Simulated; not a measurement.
# HfS2: the cost of one run

Method: DFT PBE+D3(BJ), scalar-relativistic, plane waves, PAW.

19 further runs of the same task are left out: 19 set aside as unsound or not needed. Runs told in other sessions of the task aren't counted.

## 1. The system as given

Symmetry: P-3m1, No. 164, trigonal system. The conventional cell has a = 3.401 Å, b = 3.401 Å, c = 32.000 Å, α = 90.00°, β = 90.00°, γ = 120.00°. Around Hf (site symmetry -3m) lie 6 S at 2.49 Å. Around S (site symmetry 3m) lie 3 Hf at 2.49 Å.

Structure file:

```cif
data_structure
_symmetry_space_group_name_H-M 'P 1'
_symmetry_Int_Tables_number 1
_cell_length_a 3.4010
_cell_length_b 3.4010
_cell_length_c 32.0000
_cell_angle_alpha 90.000
_cell_angle_beta 90.000
_cell_angle_gamma 120.000
_cell_volume 320.55
loop_
_atom_site_label
_atom_site_type_symbol
_atom_site_fract_x
_atom_site_fract_y
_atom_site_fract_z
_atom_site_occupancy
Hf1 Hf 0.00000 0.00000 0.50000 1
S1 S 0.33333 0.66667 0.54784 1
S2 S 0.66667 0.33333 0.45216 1
```

This is the geometry of the first run shown, built on a cell relaxed beforehand with the same method.

## 2. What is varied

Atoms count from 1 in the order of the input.

The lattice constant and the thickness of a sheet are varied, nothing relaxed.

The axes are (1) lattice constant a of the sheet (both vectors scaled alike): 7 values from 3.401 to 3.836 Å; (2) thickness: height of S2 above S3, all heights scaled alike: 7 values from 2.684 to 3.138 Å.

Nothing else is relaxed. Points are written as (first, second).

## 3. Point (3.401 Å, 3.062 Å)

Along c the cell is not periodic, so the sheet has no images above or below.

input.yaml reads:

```yaml
crystal:
  lattice:
    - [3.401, 0.0, 0.0]
    - [-1.7005, 2.9453523983, 0.0]
    - [0.0, 0.0, 32.0]
  atoms:
    - { symbol: Hf, position: [0.0, 0.0, 0.5] }
    - { symbol: S, position: [0.3333333333, 0.6666666667, 0.54784375] }
    - { symbol: S, position: [0.6666666667, 0.3333333333, 0.45215625] }
  periodic: [true, true, false]
basis:
  ecutwfc: 420
kpoints:
  mp_grid: { grid: [9, 9, 1] }
hamiltonian:
  xc: pbe
  pseudopotentials: { kind: paw, paw: { folder: soft_1 } }
  dispersion: d3bj
scf:
  occupations: { method: gaussian, width: 0.02 }
output:
  forces: true
  stress: true
  eigenvalues: true
```

The run is started by

```
$ dft run input.yaml --threads 1 --pin off --max-ram 3072MiB --backend cpu --events-out ev --progress --plain --runs-dir out
```

**Question.** How long does this run take on 1 thread of Arm Neoverse V2, shared host, and how much memory does it need?

About 5.5 s, with a peak of 0.47 GiB.
